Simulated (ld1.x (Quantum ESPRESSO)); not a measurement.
**At: generating and testing a PAW potential**

Task: generate the file, and judge it by its errors in other configurations, its logarithmic derivatives, its ghosts and its cutoff.

The numbers are computed with ld1.x (Quantum ESPRESSO) 7.5 (PBE, scalar-relativistic, spin-unpolarised reference atom).

## 1. Settings

The settings as typed:

| Property | Result |
| --- | --- |
| element | astatine (At, Z = 85) |
| type | PAW |
| frozen core | [Kr] 4d10 4f14 |
| valence charge | 25 |
| reference configuration | 5s2 5p6 5d10 6s2 6p5 |
| partial waves | 5s (bound): rcut 1.00, rcutus 1.35 bohr; 6s (bound): rcut 1.00, rcutus 1.35 bohr; 5p (bound): rcut 1.20, rcutus 1.50 bohr; 6p (bound): rcut 1.20, rcutus 1.50 bohr; 5d (bound): rcut 0.90, rcutus 1.00 bohr; 5d channel at -2.5 Ry: rcut 0.90, rcutus 1.00 bohr |
| local potential | all-electron potential smoothed inside 1.20 bohr (lloc = -1) |
| core correction | Bessel-smoothed model core inside 0.70 bohr |
| augmentation charge | PSQ, inside the norm-conserving radii |

An earlier all-electron run gives the scale for the radii.

All-electron outer shells of the reference configuration (PBE, scalar-relativistic, ld1.x):

| shell | level (eV) | outermost node (bohr) | outermost maximum (bohr) |
| --- | --- | --- | --- |
| 4d | -488.69 | 0.18 | 0.37 |
| 4f | -194.49 | – | 0.33 |
| 5s | -186.52 | 0.43 | 0.74 |
| 5p | -116.83 | 0.46 | 0.82 |
| 5d | -39.62 | 0.49 | 0.97 |
| 6s | -19.37 | 0.93 | 1.70 |
| 6p | -6.67 | 1.07 | 2.19 |

## 2. Generating the potential

At.in

```
 &input
   title='At', zed=85., rel=1, dft='PBE', iswitch=3,
   config='[Xe] 4f14 5d10 6s2 6p5',
   nld=3, rlderiv=1.65, eminld=-16.0, emaxld=5.0, deld=0.04
 /
 &inputp
   pseudotype=3, lpaw=.true., tm=.true., lloc=-1, rcloc=1.20,
   nlcc=.true., new_core_ps=.true., rcore=0.70,
   which_augfun='PSQ', rmatch_augfun_nc=.true.,
   file_pseudopw='At.UPF', file_wfcaegen='ae.wfc', file_wfcncgen='nc.wfc', file_beta='beta', file_chi='chi', file_wfcusgen='us.wfc'
 /
6
5S  1  0   2.00   0.00  1.00  1.35  0.0
6S  2  0   2.00   0.00  1.00  1.35  0.0
5P  2  1   6.00   0.00  1.20  1.50  0.0
6P  3  1   5.00   0.00  1.20  1.50  0.0
5D  3  2  10.00   0.00  0.90  1.00  0.0
5D  3  2   0.00  -2.50  0.90  1.00  0.0
 &test
   configts(1)='5s2 5p6 5d10 6s2 6p5'
 /
```

On the command line:

```bash
$ ld1.x < At.in > At.out
```

What the program wrote to At.out (without the banner and most projector matrices):

```text
     Program LD1 v.7.5
     --------------------------- All-electron run ----------------------------

     At
     scalar relativistic calculation

     atomic number is 85.00
     dft =PBE   lsd =0 sic =0 latt =0  beta=0.20 tr2=1.0E-14
     Exchange-correlation= PBE
                           (   1   4   3   4   0   0   0)
     mesh =1285 r(mesh) = 100.21809 a.u. xmin = -7.00 dx = 0.01250
     1 Ry =  13.60569312 eV, c = 137.03599908

     n l     nl                  e(Ry)          e(Ha)          e(eV)
     1 0     1S 1( 2.00)     -7051.8143     -3525.9072    -95944.8215
     2 0     2S 1( 2.00)     -1278.3993      -639.1996    -17393.5081
     2 1     2P 1( 6.00)     -1086.8586      -543.4293    -14787.4641
     3 0     3S 1( 2.00)      -311.9139      -155.9569     -4243.8047
     3 1     3P 1( 6.00)      -257.5942      -128.7971     -3504.7476
     4 0     4S 1( 2.00)       -73.4660       -36.7330      -999.5559
     4 1     4P 1( 6.00)       -55.6838       -27.8419      -757.6169
     3 2     3D 1(10.00)      -204.8386      -102.4193     -2786.9709
     5 0     5S 1( 2.00)       -13.7093        -6.8546      -186.5245
     5 1     5P 1( 6.00)        -8.5867        -4.2934      -116.8281
     4 2     4D 1(10.00)       -35.9179       -17.9590      -488.6882
     4 3     4F 1(14.00)       -14.2949        -7.1475      -194.4923
     5 2     5D 1(10.00)        -2.9123        -1.4561       -39.6237
     6 0     6S 1( 2.00)        -1.4240        -0.7120       -19.3740
     6 1     6P 1( 5.00)        -0.4900        -0.2450        -6.6669

     final scf error:  7.9E-16 reached in  26 iterations

     Etot =  -45735.860677 Ry,  -22867.930338 Ha, -622268.085086 eV

     Ekin =   52288.473810 Ry,   26144.236905 Ha,  711420.928534 eV
     Encl = -114639.010833 Ry,  -57319.505417 Ha,-1559743.201324 eV
     Eh   =   17436.947746 Ry,    8718.473873 Ha,  237241.760040 eV
     Exc  =    -822.271400 Ry,    -411.135700 Ha,  -11187.572337 eV

     normalization and overlap integrals

     s(1S/1S) =  1.000000  <r> =   0.0153  <r2> =    0.0003  r(max) =   0.0093
     s(2S/2S) =  1.000000  <r> =   0.0643  <r2> =    0.0049  r(max) =   0.0541
     s(2P/2P) =  1.000000  <r> =   0.0588  <r2> =    0.0042  r(max) =   0.0454
     s(3S/3S) =  1.000000  <r> =   0.1659  <r2> =    0.0315  r(max) =   0.1526
     s(3P/3P) =  1.000000  <r> =   0.1685  <r2> =    0.0329  r(max) =   0.1545
     s(4S/4S) =  1.000000  <r> =   0.3632  <r2> =    0.1488  r(max) =   0.3438
     s(4P/4P) =  1.000000  <r> =   0.3884  <r2> =    0.1713  r(max) =   0.3614
     s(3D/3D) =  1.000000  <r> =   0.1528  <r2> =    0.0273  r(max) =   0.1265
     s(5S/5S) =  1.000000  <r> =   0.7885  <r2> =    0.6956  r(max) =   0.7370
     s(5P/5P) =  1.000000  <r> =   0.8950  <r2> =    0.9011  r(max) =   0.8248
     s(4D/4D) =  1.000000  <r> =   0.4064  <r2> =    0.1903  r(max) =   0.3706
     s(4F/4F) =  1.000000  <r> =   0.4177  <r2> =    0.2071  r(max) =   0.3270
     s(5D/5D) =  1.000000  <r> =   1.1226  <r2> =    1.4476  r(max) =   0.9703
     s(6S/6S) =  1.000000  <r> =   1.9533  <r2> =    4.3023  r(max) =   1.7029
     s(6P/6P) =  1.000000  <r> =   2.6349  <r2> =    7.9908  r(max) =   2.1866

     ------------------------ End of All-electron run ------------------------

     --------------------- Generating PAW atomic setup --------------------

      Generating local potential from pseudized AE potential:
      Matching radius rcloc =   1.2000

      Local pseudo, rcloc= 1.200 Estimated cut-off energy=    17.45 Ry

      Computing core charge for nlcc:

       r > 0.70 : true rho core
      Core charge pseudized with two Bessel functions
      Integrated core pseudo-charge :  27.42
      Wfc-us  5S rcutus= 1.360  Estimated cut-off energy=    31.06 Ry
      Wfc-us  6S rcutus= 1.360  Estimated cut-off energy=    62.97 Ry
      Wfc-us  5P rcutus= 1.503  Estimated cut-off energy=    38.97 Ry
      Wfc-us  6P rcutus= 1.503  Estimated cut-off energy=    72.46 Ry
      Wfc-us  5D rcutus= 1.007  Estimated cut-off energy=   110.14 Ry
      Wfc-us  5D rcutus= 1.007  Estimated cut-off energy=   110.82 Ry

     Required augmentation: PSQ   radius:    1.500000

     Q pseudized with Bessel functions
     Expected ecutrho=     519.9500 due to l1=  2   l2=  2

     Estimated PAW energy =-1296.458223 Ryd

     The PAW screened D coefficients
    27.62814    20.06928     0.00000     0.00000     0.00000     0.00000
    20.06928    13.14775     0.00000     0.00000     0.00000     0.00000
     0.00000     0.00000     2.75141     6.54420     0.00000     0.00000
     0.00000     0.00000     6.54420     5.06465     0.00000     0.00000
     0.00000     0.00000     0.00000     0.00000     1.93336     1.48758
     0.00000     0.00000     0.00000     0.00000     1.48758     1.14451

     The PAW descreened D coefficients (US)
     0.79754    -3.72610     0.00000     0.00000     0.00000     0.00000
    -3.72610    -4.48180     0.00000     0.00000     0.00000     0.00000
     0.00000     0.00000     3.37858    -1.63136     0.00000     0.00000
     0.00000     0.00000    -1.63136    -6.75961     0.00000     0.00000
     0.00000     0.00000     0.00000     0.00000     1.21623     0.91485
     0.00000     0.00000     0.00000     0.00000     0.91485     0.68779

     ------------------- End of pseudopotential generation -------------------

     [... the all-electron block is printed once more ...]


     Computing logarithmic derivative in   1.65057
     Computing logarithmic derivative in   1.65057
     Computing the partial wave expansion
     R is outside the sphere for l=    0 j= 0.00
     R is outside the sphere for l=    0 j= 0.00
     R is outside the sphere for l=    1 j= 0.00
     R is outside the sphere for l=    1 j= 0.00
     R is outside the sphere for l=    2 j= 0.00
     R is outside the sphere for l=    2 j= 0.00

     ---------------------- Testing the pseudopotential ----------------------

     At
     scalar relativistic calculation

     atomic number is 85.00   valence charge is 25.00
     dft = SLA  PW   PBX  PBC   lsd =0 sic =0 latt =0  beta=0.20 tr2=1.0E-14
     mesh =1285 r(mesh) = 100.21809 xmin = -7.00 dx = 0.01250

     n l     nl             e AE (Ry)        e PS (Ry)    De AE-PS (Ry)
     1 0     5S   1( 2.00)      -13.70930      -13.70872       -0.00058
     2 1     5P   1( 6.00)       -8.58671       -8.58623       -0.00048
     3 2     5D   1(10.00)       -2.91229       -2.91200       -0.00029
     2 0     6S   1( 2.00)       -1.42396       -1.42388       -0.00009
     3 1     6P   1( 5.00)       -0.49001       -0.48996       -0.00005

     eps = 3.0E-15  iter = 10

     Etot =  -45735.860677 Ry,  -22867.930338 Ha, -622268.085086 eV
     Etotps = -1296.458718 Ry,    -648.229359 Ha,  -17639.219470 eV

     Ekin =     823.181045 Ry,     411.590523 Ha,   11199.948684 eV
     Encl =   -1723.648589 Ry,    -861.824294 Ha,  -23451.433749 eV
     Ehrt =     426.282098 Ry,     213.141049 Ha,    5799.863414 eV
     Ecxc =    -822.273273 Ry,    -411.136637 Ha,  -11187.597820 eV
     (Ecc =    -132.590164 Ry,     -66.295082 Ha,   -1803.981079 eV)

     ---------------------- End of pseudopotential test ----------------------
```

Wall time 2.5 s (1 thread of Intel Xeon 6975P-C, shared host). This counts the later configuration tests of the new file too.

Partial waves on a coarse radial grid (AE all-electron, PS pseudo):

```
r (bohr)    6s AE    6s PS
   0.075   0.0253   0.2974
   0.150   0.1525   0.5692
   0.225  -0.1855   0.7929
   0.300  -0.2877   0.9515
   0.375  -0.1189   1.0350
   0.450   0.1329   1.0416
   0.525   0.3334   0.9768
   0.600   0.4320   0.8524
   0.675   0.4300   0.6844
   0.750   0.3499   0.4901
   0.825   0.2198   0.2866
   0.900   0.0642   0.0878
   0.975  -0.0977  -0.0959
   1.050  -0.2528  -0.2589
   1.125  -0.3931  -0.3991
   1.200  -0.5143  -0.5174
   1.275  -0.6147  -0.6153
   1.350  -0.6945  -0.6945
   1.425  -0.7551  -0.7551
   1.500  -0.7982  -0.7982
   1.575  -0.8260  -0.8260
   1.650  -0.8405  -0.8405
   1.725  -0.8440  -0.8440
   1.800  -0.8381  -0.8381
   1.875  -0.8248  -0.8248
   1.950  -0.8055  -0.8055
```

## 3. Transferability test

At.test.in

```
 &input
   title='At', zed=85., rel=1, dft='PBE', iswitch=2,
   config='[Xe] 4f14 5d10 6s2 6p5'
 /
 &test
   file_pseudo='At.UPF', nconf=8,
   configts(1)='5s2 5p6 5d10 6s2 6p5',
   configts(2)='5s2 5p6 5d10 6s2 6p4',
   configts(3)='5s2 5p6 5d10 6s2 6p3',
   configts(4)='5s2 5p6 5d10 6s2 6p2',
   configts(5)='5s2 5p6 5d10 6s2 6p5.3',
   configts(6)='5s2 5p6 5d10 6s2 6p4.5',
   configts(7)='5s2 5p5 5d10 6s2 6p5',
   configts(8)='5s2 5p6 5d9 6s2 6p5'
 /
```

On the command line:

```bash
$ ld1.x < At.test.in > At.test.out
```

At.test.out, the pseudopotential blocks:

```text
     ---------------------- Testing the pseudopotential ----------------------

     At
     scalar relativistic calculation

     atomic number is 85.00   valence charge is 25.00
     dft =SLA  PW   PBX  PBC   lsd =0 sic =0 latt =0  beta=0.20 tr2=1.0E-14
     mesh =1285 r(mesh) = 100.21809 xmin = -7.00 dx = 0.01250

     n l     nl             e AE (Ry)        e PS (Ry)    De AE-PS (Ry)
     1 0     5S   1( 2.00)      -13.70930      -13.70872       -0.00058
     2 1     5P   1( 6.00)       -8.58671       -8.58623       -0.00048
     3 2     5D   1(10.00)       -2.91229       -2.91200       -0.00029
     2 0     6S   1( 2.00)       -1.42396       -1.42388       -0.00009
     3 1     6P   1( 5.00)       -0.49001       -0.48996       -0.00005

     eps = 3.0E-15  iter = 10

     Etot =  -45735.860677 Ry,  -22867.930338 Ha, -622268.085087 eV
     Etotps = -1296.458718 Ry,    -648.229359 Ha,  -17639.219470 eV

     Ekin =     823.181045 Ry,     411.590523 Ha,   11199.948685 eV
     Encl =   -1723.648589 Ry,    -861.824294 Ha,  -23451.433750 eV
     Ehrt =     426.282098 Ry,     213.141049 Ha,    5799.863414 eV
     Ecxc =    -822.273273 Ry,    -411.136637 Ha,  -11187.597820 eV
     (Ecc =    -132.590164 Ry,     -66.295082 Ha,   -1803.981079 eV)

     ---------------------- End of pseudopotential test ----------------------

     ---------------------- Testing the pseudopotential ----------------------

     At
     [...]
     n l     nl             e AE (Ry)        e PS (Ry)    De AE-PS (Ry)
     1 0     5S   1( 2.00)      -14.37107      -14.37175        0.00068
     2 1     5P   1( 6.00)       -9.24800       -9.24836        0.00037
     3 2     5D   1(10.00)       -3.57084       -3.57201        0.00118
     2 0     6S   1( 2.00)       -2.04817       -2.04826        0.00009
     3 1     6P   1( 4.00)       -1.06332       -1.06296       -0.00036

     eps = 2.7E-15  iter = 14

     Etot =  -45735.090097 Ry,  -22867.545049 Ha, -622257.600817 eV
     Etotps = -1295.687924 Ry,    -647.843962 Ha,  -17628.732284 eV
     dEtot_ae =       0.770580 Ry
     dEtot_ps =       0.770794 Ry,   Delta E=      -0.000214 Ry

     [...]
     ---------------------- End of pseudopotential test ----------------------

     ---------------------- Testing the pseudopotential ----------------------

     At
     [...]
     n l     nl             e AE (Ry)        e PS (Ry)    De AE-PS (Ry)
     1 0     5S   1( 2.00)      -15.11756      -15.11984        0.00227
     2 1     5P   1( 6.00)       -9.99336       -9.99464        0.00127
     3 2     5D   1(10.00)       -4.31089       -4.31409        0.00320
     2 0     6S   1( 2.00)       -2.73701       -2.73715        0.00014
     3 1     6P   1( 3.00)       -1.69580       -1.69447       -0.00133

     eps = 6.7E-15  iter = 20

     Etot =  -45733.715499 Ry,  -22866.857750 Ha, -622238.898457 eV
     Etotps = -1294.313418 Ry,    -647.156709 Ha,  -17610.031165 eV
     dEtot_ae =       2.145178 Ry
     dEtot_ps =       2.145301 Ry,   Delta E=      -0.000123 Ry

     [...]
     ---------------------- End of pseudopotential test ----------------------

     ---------------------- Testing the pseudopotential ----------------------

     At
     [...]
     n l     nl             e AE (Ry)        e PS (Ry)    De AE-PS (Ry)
     1 0     5S   1( 2.00)      -15.93332      -15.93699        0.00367
     2 1     5P   1( 6.00)      -10.80721      -10.80887        0.00166
     3 2     5D   1(10.00)       -5.11648       -5.12173        0.00525  !
     2 0     6S   1( 2.00)       -3.47531       -3.47530       -0.00001
     3 1     6P   1( 2.00)       -2.37418       -2.37087       -0.00330

     eps = 8.3E-16  iter = 16

     Etot =  -45731.684975 Ry,  -22865.842487 Ha, -622211.271761 eV
     Etotps = -1292.284076 Ry,    -646.142038 Ha,  -17582.420567 eV
     dEtot_ae =       4.175702 Ry
     dEtot_ps =       4.174642 Ry,   Delta E=       0.001060 Ry

     [...]
     ---------------------- End of pseudopotential test ----------------------

     ---------------------- Testing the pseudopotential ----------------------

     At
     [...]
     n l     nl             e AE (Ry)        e PS (Ry)    De AE-PS (Ry)
     1 0     5S   1( 2.00)      -13.53116      -13.53035       -0.00082
     2 1     5P   1( 6.00)       -8.40862       -8.40796       -0.00065
     3 2     5D   1(10.00)       -2.73457       -2.73401       -0.00056
     2 0     6S   1( 2.00)       -1.25310       -1.25296       -0.00013
     3 1     6P   1( 5.30)       -0.33280       -0.33278       -0.00002

     eps = 9.6E-15  iter = 11

     Etot =  -45735.983842 Ry,  -22867.991921 Ha, -622269.760838 eV
     Etotps = -1296.581939 Ry,    -648.290969 Ha,  -17640.895969 eV
     dEtot_ae =      -0.123165 Ry
     dEtot_ps =      -0.123220 Ry,   Delta E=       0.000055 Ry

     [...]
     ---------------------- End of pseudopotential test ----------------------

     ---------------------- Testing the pseudopotential ----------------------

     At
     [...]
     n l     nl             e AE (Ry)        e PS (Ry)    De AE-PS (Ry)
     1 0     5S   1( 2.00)      -14.02823      -14.02821       -0.00002
     2 1     5P   1( 6.00)       -8.90547       -8.90537       -0.00010
     3 2     5D   1(10.00)       -3.22997       -3.23032        0.00035
     2 0     6S   1( 2.00)       -1.72665       -1.72666        0.00001
     3 1     6P   1( 4.50)       -0.76812       -0.76797       -0.00015

     eps = 2.1E-15  iter = 13

     Etot =  -45735.547077 Ry,  -22867.773539 Ha, -622263.818344 eV
     Etotps = -1296.145010 Ry,    -648.072505 Ha,  -17634.951245 eV
     dEtot_ae =       0.313600 Ry
     dEtot_ps =       0.313709 Ry,   Delta E=      -0.000109 Ry

     [...]
     ---------------------- End of pseudopotential test ----------------------
```

2 tests gave no usable energy difference (5s2 5p5 5d10 6s2 6p5; 5s2 5p6 5d9 6s2 6p5); the test run stopped with "negative rho".

Excitation and ionisation energies from 5s2 5p6 5d10 6s2 6p5, with the error of the potential.

| valence configuration | charge | ΔE all-electron (eV) | error AE − PS (meV) |
| --- | --- | --- | --- |
| 5s2 5p6 5d10 6s2 6p4 | +1 | 10.484 | -2.9 |
| 5s2 5p6 5d10 6s2 6p3 | +2 | 29.187 | -1.7 |
| 5s2 5p6 5d10 6s2 6p2 | +3 | 56.813 | +14 |
| 5s2 5p6 5d10 6s2 6p5.3 | -0.3 | -1.676 | +0.7 |
| 5s2 5p6 5d10 6s2 6p4.5 | +0.5 | 4.267 | -1.5 |

## 4. Does it scatter like the atom?

Taken from the files of the generation run. The phase is arctan(r·u′/u) with u = r·R, unwrapped, with energies in Ry. A pole is an energy at which the radial function vanishes at the test radius. The pseudo phase is shifted by a multiple of π to meet the all-electron one at the reference energy. Levels narrower than the energy grid can be missing from the poles. Left out: p, where the overlap operator is not positive , so their phases aren't trusted. The last column is the largest difference on the grid between −1 and +1 Ry.

| channel | radius (bohr) | reference (Ry) | poles AE | poles PS | window around the reference with phases within 0.05 rad (Ry) | largest difference near zero (rad) |
| --- | --- | --- | --- | --- | --- | --- |
| s | 1.65 | -1.42 | -13.54 | -13.54 | the whole range | 0.001 |
| d | 1.65 | -2.91 | -1.51 | -1.51 | below 4.9 | 0.002 |

Phases (rad) along the scan:

```
E (Ry)    d AE    d PS    s AE    s PS
-16.00   1.408   1.408   1.374   1.374
-15.04   1.402   1.402   1.344   1.344
-14.08   1.395   1.395   1.110   1.111
-13.12   1.387   1.387  -1.681  -1.680
-12.16   1.378   1.378  -1.736  -1.736
-11.20   1.367   1.367  -1.761  -1.760
-10.24   1.353   1.353  -1.780  -1.780
 -9.28   1.336   1.336  -1.800  -1.800
 -8.32   1.314   1.313  -1.823  -1.823
 -7.36   1.282   1.282  -1.851  -1.851
 -6.40   1.233   1.232  -1.886  -1.886
 -5.44   1.140   1.140  -1.934  -1.934
 -4.48   0.891   0.890  -2.005  -2.005
 -3.52  -0.342  -0.343  -2.118  -2.118
 -2.56  -1.346  -1.345  -2.327  -2.327
 -1.60  -1.560  -1.560  -2.763  -2.763
 -0.64  -1.653  -1.654  -3.503  -3.503
  0.32  -1.716  -1.718  -4.063  -4.063
  1.28  -1.770  -1.774  -4.331  -4.332
  2.24  -1.829  -1.834  -4.471  -4.472
  3.20  -1.902  -1.913  -4.555  -4.556
  4.16  -2.008  -2.032  -4.612  -4.614
```

## 5. Cutoff and ghost test in a Bessel basis

This step uses the generator's waves and projectors in a separate script. Basis: spherical Bessel functions vanishing at 20 bohr, q² up to the cutoff; potential fixed at the reference.

No cutoffs are read. The overlap operator is not positive in p (lowest eigenvalue -0.041), so the test is not defined there. The ghost test is not conclusive.

## 6. Results

| quantity | value |
| --- | --- |
| cutoffs | not determined |
| bound ghosts | not determined |
| largest test error (AE − PS) | +14 meV, for 5s2 5p6 5d10 6s2 6p2 (2 tests unsolved) |
| largest phase difference near zero energy, channels read | 0.002 rad |
| lowest eigenvalue of the overlap (Bessel basis) | -0.041 (p) |
| density cutoff estimated by the generator | 520 Ry |

In words: The overlap operator is not positive definite in p, so a plane-wave run would break down once the basis is large enough. The worst unpolarised test, 5s2 5p6 5d10 6s2 6p2, is off by 14 meV on 56.8 eV; by total energies transferability rates as good where solved. The test run broke off, so later configurations gave nothing; the verdict rests on few tests. No cutoffs are read. Ghosts could not be judged. Near zero energy the phases of the channels with partial waves that could be evaluated agree within 0.002 rad.
